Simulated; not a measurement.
**Si2Cl: what a guessed cell relaxes into**

Aim: relax a trial structure of Si2Cl and see where it ends.

Computed with an electronic-structure code (DFT PBE, scalar-relativistic, plane waves, PAW, unless a step's input says otherwise).

## 1. The structure to begin with

Symmetry: I4/mmm, No. 139, tetragonal system. The conventional cell has a = 5.501 Å, b = 5.501 Å, c = 4.373 Å, α = 90.00°, β = 90.00°, γ = 90.00°. Around Si (site symmetry -4m2) lie 2 Si at 2.19 Å. Cl (site symmetry 4/mmm) has 8 Si at 2.96 Å in its first shell of neighbours.

As a file:

```
Si Cl
1.0
    -2.75059    2.75059    2.18642
     2.75059   -2.75059    2.18642
     2.75059    2.75059   -2.18642
Si Cl
2 1
Direct
  0.75000 0.25000 0.50000
  0.25000 0.75000 0.50000
  0.50000 0.50000 0.00000
```

A structure generator made this guess: random cell by space group and Wyckoff sites (I4/mmm, No. 139). Its size is a rough estimate.

## 2. Probe: one point on a coarse mesh

input.yaml

```yaml
crystal:
  lattice:
    - [-2.75058625, 2.75058625, 2.18641621]
    - [2.75058625, -2.75058625, 2.18641621]
    - [2.75058625, 2.75058625, -2.18641621]
  atoms:
    - { symbol: Si, position: [0.75, 0.25, 0.5] }
    - { symbol: Si, position: [0.25, 0.75, 0.5] }
    - { symbol: Cl, position: [0.5, 0.5, 0.0] }
basis:
  ecutwfc: 420
kpoints:
  mp_grid: { grid: [6, 6, 6] }
hamiltonian:
  xc: pbe
scf:
  occupations: { method: gaussian, width: 0.1 }
  lower_state_search: "off"
output:
  forces: true
  stress: true
  eigenvalues: true
```

The run is started by

```
$ dft run input.yaml --threads 1 --pin off --max-ram 2560MiB --backend cpu --events-out ev --progress --plain --runs-dir out
```

Standard output (excerpt; [...] marks lines left out):

```text
Warning: RAYON_NUM_THREADS=1 ignored (pool sized by the plan → 1); use --threads N
[...]
Pseudopotentials: kind: paw
Pseudopotential: Si, paw, valence charge 4, recommended cutoff 420 eV (normal), Si.paw
Pseudopotential: Cl, paw, valence charge 7, recommended cutoff 420 eV (normal), Cl.paw
Functional definition: PBE
[...]
Crystal: 3 atoms, lattice volume = 66.167 Å³
Basis set: ecut = 420 eV, 1295 PW (Γ), exchange–correlation on 60×60×60 points (8 copies of the dense FFT grid, shifted against one another)
Bands: 12, of which v1, the nominal top of the filled ones, is band 8 counted from 1 (7 counted from 0)
Symmetry: 16 space group operations
Space group: I4/mmm (ITA 139), of the structure as read, at distance tolerance 4.0e-5 Å
k-points: 30 of 216
[...]
SCF iter   1: F=—  HF=-2347.984127 eV  |F-HF|=—  |Δ(HF+E_count)|=         —  Δρ=6.82e-3  dr2=5.32e-2  ethr=1.77e-3  ⟨swp⟩=6.1  Hψ=2557  notcnv=0
[...]
SCF iter   7: F=-2347.977742 eV  HF=-2347.977742 eV  |F-HF|=8.13e-9  |Δ(HF+E_count)|=   8.74e-8  Δρ=3.07e-6  dr2=8.93e-9  ethr=6.67e-10  ⟨swp⟩=5.5  Hψ=1583  notcnv=0
[...]
SCF converged after 7 iterations
Free energy (F): -2347.977742 eV
[...]
E sigma→0 (E₀):  -2347.966050 eV
Entropy (-TS):   -0.023384 eV (-7.795 meV/atom)
Fermi energy:    5.406521 eV
[...]
--- Forces (eV/Å), atoms counted from 1 ---
  atom   1  Si     0.00000000    -0.00000000     0.00000000
  atom   2  Si     0.00000000    -0.00000000     0.00000000
  atom   3  Cl     0.00000000     0.00000000     0.00000000
[...]
--- Stress (GPa, compression-positive) ---
       -0.063583       0.000000      -0.000000
        0.000000      -0.063583      -0.000000
        0.000000       0.000000      16.371545
  P = ⅓ Tr σ = 5.4148 GPa (54.148 kbar)
--- Band table (eV; the first three rows and the last of 30) ---
  k-point 0: bands = ["-10.8971", "-4.4303", "0.4975", "0.4975", "1.4328", "1.7326", "4.4303", "6.1108", "6.1108", "8.0069", "8.0069", "8.5499"]
[...]
```

Run time: 6.5 s. Hardware: 1 thread of Intel Xeon at 2.50GHz (Skylake/Cascade Lake), shared host; peak memory 0.33 GiB.

The probe gives pressure 5.4 GPa, largest force 0.00 eV/Å, gap on this mesh none (metal). A guess like this is first relaxed loosely on the coarse mesh.

## 3. Coarse relaxation

input.yaml, as its differences from that of step 2:

```diff
@@ -22 +22,6 @@
   eigenvalues: true
+relax:
+  adjacent_minimum: "off"
+  f_tol: 0.04
+  max_steps: 70
+  cell: { stress_tol: 0.4 }
```

The run is started by

```
$ dft run input.yaml --threads 1 --pin off --max-ram 2560MiB --backend cpu --events-out ev --progress --plain --runs-dir out
```

Standard output:

```text
Warning: RAYON_NUM_THREADS=1 ignored (pool sized by the plan → 1); use --threads N
Engine: dft, x86_64-unknown-linux-gnu
Pseudopotentials: kind: paw
Pseudopotential: Si, paw, valence charge 4, recommended cutoff 420 eV (normal), Si.paw
Pseudopotential: Cl, paw, valence charge 7, recommended cutoff 420 eV (normal), Cl.paw
Functional definition: PBE
  parameter kappa = 0.804
  parameter beta = 0.06672455060314922
  exchange = pbe_x(kappa = kappa, mu = beta*pi^2/3)
  correlation = pbe_c(beta = beta)
Crystal: 3 atoms, lattice volume = 66.167 Å³
Basis set: ecut = 420 eV, 1295 PW (Γ), exchange–correlation on 60×60×60 points (8 copies of the dense FFT grid, shifted against one another)
Bands: 12, of which v1, the nominal top of the filled ones, is band 8 counted from 1 (7 counted from 0)
Symmetry: 16 space group operations
Space group: I4/mmm (ITA 139), of the structure as read, at distance tolerance 4.0e-5 Å
k-points: 30 of 216
Non-local potential: Si, projectors of the file, l = 0: 2, l = 1: 2, l = 2: 2
Non-local potential: Cl, projectors of the file, l = 0: 2, l = 1: 2, l = 2: 2
PAW form: soft (Blöchl's): semilocal exchange-correlation on the pseudo side does not see the compensation charge
PAW one-centre angular grid: Si, 110 points (default); XC on 64 Gauss nodes
PAW one-centre angular grid: Cl, 110 points (default); XC on 64 Gauss nodes
Initial density: superposition of atomic densities (neutral atoms: chi_scale 0, normalization atom), corrected by the library's trained network
Initial wavefunctions: pseudopotential atomic-orbital guess
Functional: x = pbe(κ = 0.804, μ = 0.2195149727645171), c = pbe(β = 0.06672455060314922)
SCF iter   1: F=—  HF=-2347.984127 eV  |F-HF|=—  |Δ(HF+E_count)|=         —  Δρ=6.82e-3  dr2=5.32e-2  ethr=1.77e-3  ⟨swp⟩=6.1  Hψ=2557  notcnv=0
preconditioner: auto → Kerker (q_TF=auto, 2.130 Å⁻¹)  [metal: Δε(μ)=0.033 eV  Ē_g=9.005 eV  σ=0.100 eV  W_gap=0.18  n_scr=12 (ndim 8)  ℏωp=17.7 eV  f_vac=0.000  D(μ)=4.63/eV (n_scr^D=46)]
SCF iter   2: F=—  HF=-2347.975814 eV  |F-HF|=—  |Δ(HF+E_count)|=   8.31e-3  Δρ=2.48e-3  dr2=4.34e-3  ethr=3.55e-4  ⟨swp⟩=1.0  Hψ=601  notcnv=0
SCF iter   3: F=—  HF=-2347.977018 eV  |F-HF|=—  |Δ(HF+E_count)|=   1.20e-3  Δρ=1.04e-3  dr2=5.37e-4  ethr=2.89e-5  ⟨swp⟩=2.1  Hψ=455  notcnv=0
SCF iter   4: F=—  HF=-2347.977720 eV  |F-HF|=—  |Δ(HF+E_count)|=   7.02e-4  Δρ=1.71e-4  dr2=2.58e-5  ethr=3.58e-6  ⟨swp⟩=2.4  Hψ=554  notcnv=0
SCF iter   5: F=—  HF=-2347.977741 eV  |F-HF|=—  |Δ(HF+E_count)|=   2.17e-5  Δρ=3.80e-5  dr2=1.60e-6  ethr=1.72e-7  ⟨swp⟩=2.0  Hψ=552  notcnv=0
SCF iter   6: F=—  HF=-2347.977742 eV  |F-HF|=—  |Δ(HF+E_count)|=   7.14e-7  Δρ=1.03e-5  dr2=1.48e-7  ethr=1.07e-8  ⟨swp⟩=2.7  Hψ=587  notcnv=0
SCF iter   7: F=-2347.977742 eV  HF=-2347.977742 eV  |F-HF|=8.12e-9  |Δ(HF+E_count)|=   8.74e-8  Δρ=3.07e-6  dr2=8.92e-9  ethr=6.67e-10  ⟨swp⟩=5.5  Hψ=1582  notcnv=0
SCF 1 converged in 7 iterations: F = -2347.977742 eV  dr2 = 8.92e-9
relax step   1: F+E_penalty+E_count = -2347.97774226 eV  Δ(F+E_penalty+E_count) = +0.000e0 eV  max|allowed force component| = 1.388e-17 eV/Å  Δτ_max = 0.0000 Å  P = +5.415 GPa  Ω = 66.167 Å³  (7 SCF iters, dr2 threshold 1.00e-7 eV, accepted)
Crystal: 3 atoms, lattice volume = 68.024 Å³
Basis set: ecut = 420 eV, 1319 PW (Γ), exchange–correlation on 60×60×60 points (8 copies of the dense FFT grid, shifted against one another)
Initial density: handed on by an earlier stage of this run
Initial wavefunctions: those handed on with the density
iter 1 solved again at ethr=1.23e-4 eV; its pass at ethr=3.10e-3 eV (dr2=1.84e-2 eV) is discarded
SCF iter   1: F=—  HF=-2348.240333 eV  |F-HF|=—  |Δ(HF+E_count)|=         —  Δρ=4.63e-3  dr2=1.95e-2  ethr=1.23e-4  ⟨swp⟩=1.0  Hψ=2804  notcnv=0
preconditioner: auto → Kerker (q_TF=auto, 2.121 Å⁻¹)  [metal: Δε(μ)=0.008 eV  Ē_g=8.932 eV  σ=0.100 eV  W_gap=0.04  n_scr=12 (ndim 8)  ℏωp=17.4 eV  f_vac=0.000  D(μ)=4.01/eV (n_scr^D=46)]
SCF iter   2: F=—  HF=-2348.235830 eV  |F-HF|=—  |Δ(HF+E_count)|=   4.50e-3  Δρ=2.54e-3  dr2=4.88e-3  ethr=1.23e-4  ⟨swp⟩=1.0  Hψ=360  notcnv=0
SCF iter   3: F=—  HF=-2348.234423 eV  |F-HF|=—  |Δ(HF+E_count)|=   1.41e-3  Δρ=6.00e-4  dr2=3.64e-4  ethr=3.25e-5  ⟨swp⟩=1.7  Hψ=480  notcnv=0
SCF iter   4: F=—  HF=-2348.234379 eV  |F-HF|=—  |Δ(HF+E_count)|=   4.41e-5  Δρ=1.60e-4  dr2=1.99e-5  ethr=2.43e-6  ⟨swp⟩=2.3  Hψ=568  notcnv=0
SCF iter   5: F=—  HF=-2348.234390 eV  |F-HF|=—  |Δ(HF+E_count)|=   1.11e-5  Δρ=3.21e-5  dr2=1.38e-6  ethr=1.32e-7  ⟨swp⟩=2.5  Hψ=530  notcnv=0
SCF iter   6: F=-2348.234392 eV  HF=-2348.234392 eV  |F-HF|=1.33e-7  |Δ(HF+E_count)|=   1.64e-6  Δρ=9.39e-6  dr2=1.26e-7  ethr=2.00e-9  ⟨swp⟩=6.2  Hψ=1856  notcnv=0
SCF 2 converged in 6 iterations: F = -2348.234392 eV  dr2 = 1.26e-7
relax step   2: F+E_penalty+E_count = -2348.23439186 eV  Δ(F+E_penalty+E_count) = -2.566e-1 eV  max|allowed force component| = 3.007e-17 eV/Å  Δτ_max = 0.0000 Å  P = +4.835 GPa  Ω = 68.024 Å³  energy of the carried Pulay correction = -1.930e-4 eV  (6 SCF iters, dr2 threshold 3.00e-7 eV, accepted)
Crystal: 3 atoms, lattice volume = 68.694 Å³
Basis set: ecut = 420 eV, 1359 PW (Γ), exchange–correlation on 60×60×60 points (8 copies of the dense FFT grid, shifted against one another)
iter 1 solved again at ethr=2.12e-4 eV; its pass at ethr=3.10e-3 eV (dr2=3.18e-2 eV) is discarded
SCF iter   1: F=—  HF=-2348.454160 eV  |F-HF|=—  |Δ(HF+E_count)|=         —  Δρ=5.22e-3  dr2=3.49e-2  ethr=2.12e-4  ⟨swp⟩=1.0  Hψ=2880  notcnv=0
preconditioner: auto → Kerker (q_TF=auto, 2.117 Å⁻¹)  [metal: Δε(μ)=0.029 eV  Ē_g=8.823 eV  σ=0.100 eV  W_gap=0.16  n_scr=12 (ndim 8)  ℏωp=17.4 eV  f_vac=0.000  D(μ)=2.66/eV (n_scr^D=16)]
SCF iter   2: F=—  HF=-2348.445464 eV  |F-HF|=—  |Δ(HF+E_count)|=   8.70e-3  Δρ=2.69e-3  dr2=8.82e-3  ethr=2.12e-4  ⟨swp⟩=1.0  Hψ=365  notcnv=0
SCF iter   3: F=—  HF=-2348.442375 eV  |F-HF|=—  |Δ(HF+E_count)|=   3.09e-3  Δρ=6.62e-4  dr2=7.81e-4  ethr=5.88e-5  ⟨swp⟩=2.4  Hψ=553  notcnv=0
SCF iter   4: F=—  HF=-2348.442194 eV  |F-HF|=—  |Δ(HF+E_count)|=   1.81e-4  Δρ=2.24e-4  dr2=6.75e-5  ethr=5.21e-6  ⟨swp⟩=2.2  Hψ=548  notcnv=0
SCF iter   5: F=—  HF=-2348.442219 eV  |F-HF|=—  |Δ(HF+E_count)|=   2.50e-5  Δρ=5.30e-5  dr2=3.46e-6  ethr=4.50e-7  ⟨swp⟩=2.4  Hψ=540  notcnv=0
SCF iter   6: F=-2348.442225 eV  HF=-2348.442224 eV  |F-HF|=3.45e-7  |Δ(HF+E_count)|=   5.22e-6  Δρ=1.49e-5  dr2=2.38e-7  ethr=2.00e-9  ⟨swp⟩=4.2  Hψ=1998  notcnv=0
SCF 3 converged in 6 iterations: F = -2348.442225 eV  dr2 = 2.38e-7
relax step   3: F+E_penalty+E_count = -2348.44222470 eV  Δ(F+E_penalty+E_count) = -2.078e-1 eV  max|allowed force component| = 9.252e-18 eV/Å  Δτ_max = 0.0000 Å  P = +1.374 GPa  Ω = 68.694 Å³  energy of the carried Pulay correction = -3.110e-4 eV  (6 SCF iters, dr2 threshold 3.00e-7 eV, accepted)
Crystal: 3 atoms, lattice volume = 67.978 Å³
Basis set: ecut = 420 eV, 1337 PW (Γ), exchange–correlation on 60×60×60 points (8 copies of the dense FFT grid, shifted against one another)
iter 1 solved again at ethr=1.82e-5 eV; its pass at ethr=3.10e-3 eV (dr2=2.73e-3 eV) is discarded
SCF iter   1: F=—  HF=-2348.475338 eV  |F-HF|=—  |Δ(HF+E_count)|=         —  Δρ=1.86e-3  dr2=2.79e-3  ethr=1.82e-5  ⟨swp⟩=2.1  Hψ=2870  notcnv=0
preconditioner: auto → Kerker (q_TF=auto, 2.121 Å⁻¹)  [metal: Δε(μ)=0.024 eV  Ē_g=8.813 eV  σ=0.100 eV  W_gap=0.14  n_scr=12 (ndim 8)  ℏωp=17.4 eV  f_vac=0.000  D(μ)=2.97/eV (n_scr^D=18)]
SCF iter   2: F=—  HF=-2348.474719 eV  |F-HF|=—  |Δ(HF+E_count)|=   6.19e-4  Δρ=1.07e-3  dr2=9.93e-4  ethr=1.82e-5  ⟨swp⟩=1.0  Hψ=360  notcnv=0
SCF iter   3: F=—  HF=-2348.474431 eV  |F-HF|=—  |Δ(HF+E_count)|=   2.88e-4  Δρ=1.75e-4  dr2=4.69e-5  ethr=6.62e-6  ⟨swp⟩=2.6  Hψ=554  notcnv=0
SCF iter   4: F=—  HF=-2348.474434 eV  |F-HF|=—  |Δ(HF+E_count)|=   3.48e-6  Δρ=8.58e-5  dr2=1.10e-5  ethr=3.13e-7  ⟨swp⟩=1.9  Hψ=525  notcnv=0
SCF iter   5: F=—  HF=-2348.474440 eV  |F-HF|=—  |Δ(HF+E_count)|=   5.94e-6  Δρ=1.89e-5  dr2=3.97e-7  ethr=7.31e-8  ⟨swp⟩=2.2  Hψ=528  notcnv=0
SCF iter   6: F=-2348.474441 eV  HF=-2348.474441 eV  |F-HF|=6.40e-8  |Δ(HF+E_count)|=   6.29e-7  Δρ=6.05e-6  dr2=3.78e-8  ethr=2.00e-9  ⟨swp⟩=5.3  Hψ=1714  notcnv=0
SCF 4 converged in 6 iterations: F = -2348.474441 eV  dr2 = 3.78e-8
relax step   4: F+E_penalty+E_count = -2348.47444111 eV  Δ(F+E_penalty+E_count) = -3.222e-2 eV  max|allowed force component| = 2.313e-17 eV/Å  Δτ_max = 0.0000 Å  P = +0.472 GPa  Ω = 67.978 Å³  energy of the carried Pulay correction = -2.939e-4 eV  (6 SCF iters, dr2 threshold 3.00e-7 eV, accepted)
Crystal: 3 atoms, lattice volume = 68.463 Å³
Basis set: ecut = 420 eV, 1353 PW (Γ), exchange–correlation on 60×60×60 points (8 copies of the dense FFT grid, shifted against one another)
iter 1 solved again at ethr=6.64e-6 eV; its pass at ethr=3.10e-3 eV (dr2=9.96e-4 eV) is discarded
SCF iter   1: F=—  HF=-2348.476333 eV  |F-HF|=—  |Δ(HF+E_count)|=         —  Δρ=8.78e-4  dr2=1.12e-3  ethr=6.64e-6  ⟨swp⟩=2.5  Hψ=2588  notcnv=0
preconditioner: auto → Kerker (q_TF=auto, 2.118 Å⁻¹)  [metal: Δε(μ)=0.026 eV  Ē_g=8.781 eV  σ=0.100 eV  W_gap=0.15  n_scr=12 (ndim 8)  ℏωp=17.4 eV  f_vac=0.000  D(μ)=2.98/eV (n_scr^D=18)]
SCF iter   2: F=—  HF=-2348.476054 eV  |F-HF|=—  |Δ(HF+E_count)|=   2.79e-4  Δρ=4.22e-4  dr2=2.39e-4  ethr=6.64e-6  ⟨swp⟩=1.9  Hψ=486  notcnv=0
SCF iter   3: F=—  HF=-2348.475968 eV  |F-HF|=—  |Δ(HF+E_count)|=   8.59e-5  Δρ=1.20e-4  dr2=2.24e-5  ethr=1.60e-6  ⟨swp⟩=2.1  Hψ=550  notcnv=0
SCF iter   4: F=—  HF=-2348.475962 eV  |F-HF|=—  |Δ(HF+E_count)|=   6.38e-6  Δρ=3.10e-5  dr2=1.07e-6  ethr=1.49e-7  ⟨swp⟩=2.2  Hψ=547  notcnv=0
SCF iter   5: F=-2348.475962 eV  HF=-2348.475962 eV  |F-HF|=7.38e-8  |Δ(HF+E_count)|=   6.33e-7  Δρ=7.42e-6  dr2=6.90e-8  ethr=2.00e-9  ⟨swp⟩=5.8  Hψ=1818  notcnv=0
SCF 5 converged in 5 iterations: F = -2348.475962 eV  dr2 = 6.90e-8
relax step   5: F+E_penalty+E_count = -2348.47596223 eV  Δ(F+E_penalty+E_count) = -1.521e-3 eV  max|allowed force component| = 1.850e-17 eV/Å  Δτ_max = 0.0000 Å  P = -0.005 GPa  Ω = 68.463 Å³  energy of the carried Pulay correction = -3.395e-4 eV  (5 SCF iters, dr2 threshold 3.00e-7 eV, accepted)
Initial wavefunctions: pseudopotential atomic-orbital guess (no wavefunctions were taken with the density)
iter 1 solved again at ethr=3.25e-7 eV; its pass at ethr=3.10e-3 eV (dr2=4.88e-5 eV) is discarded
SCF iter   1: F=—  HF=-2348.477683 eV  |F-HF|=—  |Δ(HF+E_count)|=         —  Δρ=1.44e-4  dr2=1.33e-6  ethr=3.25e-7  ⟨swp⟩=3.0  Hψ=3457  notcnv=0
preconditioner: auto → Kerker (q_TF=auto, 2.118 Å⁻¹)  [metal: Δε(μ)=0.022 eV  Ē_g=8.772 eV  σ=0.100 eV  W_gap=0.12  n_scr=12 (ndim 8)  ℏωp=17.4 eV  f_vac=0.000  D(μ)=2.99/eV (n_scr^D=18)]
SCF iter   2: F=—  HF=-2348.477702 eV  |F-HF|=—  |Δ(HF+E_count)|=   1.89e-5  Δρ=7.60e-5  dr2=3.93e-7  ethr=8.83e-9  ⟨swp⟩=2.4  Hψ=573  notcnv=0
SCF iter   3: F=—  HF=-2348.477711 eV  |F-HF|=—  |Δ(HF+E_count)|=   8.19e-6  Δρ=2.89e-6  dr2=9.38e-9  ethr=2.62e-9  ⟨swp⟩=2.0  Hψ=555  notcnv=0
SCF iter   4: F=—  HF=-2348.477711 eV  |F-HF|=—  |Δ(HF+E_count)|=   1.16e-8  Δρ=1.43e-6  dr2=3.25e-9  ethr=1.28e-11  ⟨swp⟩=5.5  Hψ=1548  notcnv=0
SCF iter   5: F=-2348.477711 eV  HF=-2348.477711 eV  |F-HF|=1.12e-10  |Δ(HF+E_count)|=   4.17e-9  Δρ=4.32e-7  dr2=1.85e-10  ethr=1.28e-11  ⟨swp⟩=4.3  Hψ=1163  notcnv=0
SCF 6 converged in 5 iterations: F = -2348.477711 eV  dr2 = 1.85e-10
relax step   6: F+E_penalty+E_count = -2348.47771057 eV  Δ(F+E_penalty+E_count) = -1.748e-3 eV  max|allowed force component| = 1.388e-17 eV/Å  Δτ_max = 0.0000 Å  P = +0.023 GPa  Ω = 68.463 Å³  stress off target by 1.14e-1 GPa  SCF on the basis re-selected at this cell (its energy is not comparable with the rows above)  (5 SCF iters)
basis re-selected at this cell: Δ(F+E_penalty+E_count) = -1.748e-3 eV, ΔP = +0.028 GPa vs the last step (what re-selecting the basis moved, of the pressure what is left beyond the Pulay correction that the steps carried, after the strain that the cell walked since its last selection, with what the two solves' SCF thresholds leave and, on support functions, any second-order correction that the steps lacked; it is no measure of the basis error at this ecutwfc). This SCF's stress stands 1.14e-1 GPa from its target on what of the cell is left free (relax.cell.stress_tol is 4.00e-1 GPa) and its largest allowed force component is 1.39e-17 eV/Å (relax.f_tol is 4.00e-2 eV/Å): within both
SCF converged after 5 iterations
Free energy (F): -2348.477711 eV
Harris-Foulkes:  -2348.477711 eV  (|F-HF|=1.12e-10)
Internal energy: -2348.462756 eV  (E = F + TS)
E sigma→0 (E₀):  -2348.470233 eV
Entropy (-TS):   -0.014955 eV (-4.985 meV/atom)
Fermi energy:    5.415503 eV
--- Per-component energies (eV) ---
  E_band       = -13.230784
  E_kinetic    = 233.868572
  E_local      = -308.760286  (includes V_loc(G=0)·N_el)
  E_nonlocal   = 81.067450
  E_hartree    = 95.591751
  E_xc         = -214.470619
  E_vxc        = -211.214673  (∫ρ·V_xc dr)
  E_paw        = -1682.371671  (= ΣΔE_a)
  E_vpaw       = 0.624403  (= ΣTr[D̂ρ^β])
  E_aug_tail   = 0.000109  (compensation charges beyond the density's cutoff)
  E_ewald      = -553.388062
  E_smearing   = -0.014955  (= −TS)
  E_closure    = 0.000000  (closes the sum)
  Σ components = -2348.477711   (vs F -2348.477711, Δ=0.00e0)
--- Forces (eV/Å), atoms counted from 1 ---
  atom   1  Si    -0.00000000     0.00000000     0.00000000
  atom   2  Si    -0.00000000    -0.00000000     0.00000000
  atom   3  Cl     0.00000000     0.00000000     0.00000000
  max |Σ_I F_I| component: 2.78e-17 eV/Å
--- Stress (GPa, compression-positive) ---
       -0.022987       0.000000       0.000000
        0.000000      -0.022987      -0.000000
        0.000000       0.000000       0.114230
  P = ⅓ Tr σ = 0.0228 GPa (0.228 kbar)
--- Band table (eV; the first three rows and the last of 30) ---
  k-point 0: bands = ["-11.1618", "-3.7734", "0.3047", "0.3047", "1.2729", "1.8600", "2.9331", "6.5373", "6.5373", "6.5460", "6.5460", "8.6874"]
  k-point 1: bands = ["-11.0993", "-4.0506", "0.1172", "0.6781", "1.1178", "2.1649", "2.5823", "5.3955", "6.4846", "7.0120", "7.3158", "9.5337"]
  k-point 2: bands = ["-10.9669", "-4.5435", "-0.1690", "0.8502", "1.5385", "2.0778", "2.8246", "3.9283", "5.9415", "8.0764", "8.9594", "9.7394"]
  k-point 29: bands = ["-10.8053", "-3.5571", "-0.9670", "-0.9670", "-0.7481", "1.3179", "4.2845", "6.2942", "6.2942", "9.1835", "9.1835", "10.2302"]
--- Relaxed structure (5 steps of the walk, 5 accepted, 1 SCFs on fresh bases) ---
  F+E_penalty+E_count = -2348.47771057 eV   max|allowed force component| = 1.388e-17 eV/Å   (the final SCF, on the basis selected at the relaxed cell)
  cell:  # Å, volume = 68.4631 Å³
    - [-2.6588079657872963, 2.6588079657872963, 2.4211567728833425]
    - [2.6588079657872963, -2.6588079657872963, 2.4211567728833425]
    - [2.6588079657872963, 2.6588079657872963, -2.4211567728833425]
  atoms:
    - { symbol: Si, position: [0.7500000000000001, 0.24999999999999994, 0.5000000000000001] }
    - { symbol: Si, position: [0.24999999999999994, 0.7500000000000001, 0.5000000000000001] }
    - { symbol: Cl, position: [0.49999999999999994, 0.49999999999999994, -1.7227142724533592e-34] }
```

It took 40 s on 1 thread of Intel Xeon at 2.50GHz (Skylake/Cascade Lake), shared host; peak memory 0.35 GiB.

The steps of the relaxation:

| step | E - E(step 1) (eV/cell) | largest force component (eV/Å) | pressure (GPa) | volume (Å³) |
| --- | --- | --- | --- | --- |
| 1 | 0.0000 | 0.0000 | 5.41 | 66.17 |
| 2 | -0.2566 | 0.0000 | 4.83 | 68.02 |
| 3 | -0.4645 | 0.0000 | 1.37 | 68.69 |
| 4 | -0.4967 | 0.0000 | 0.47 | 67.98 |
| 5 | -0.4982 | 0.0000 | -0.01 | 68.46 |
| 6 | -0.5000 | 0.0000 | 0.02 | 68.46 |

Step 1 is the start. Step 6 repeats the geometry before it on a plane-wave basis chosen anew for that cell, so its energy need not be comparable with the rows above.

Lengths and angles in the start's conventional setting:

|  | before | after | change |
| --- | --- | --- | --- |
| a (Å) | 5.501 | 5.318 | -3.3 % |
| b (Å) | 5.501 | 5.318 | -3.3 % |
| c (Å) | 4.373 | 4.842 | +10.7 % |
| volume (Å³/atom) | 22.06 | 22.82 | +3.5 % |
| shortest distance (Å) | 2.186 | 2.421 | +10.7 % |
| space group (0.01 Å) | I4/mmm | I4/mmm | same |

The run keeps the 16 symmetry operations of the start, so it could not have lowered the symmetry.

(Continued in part 2 of 2.)
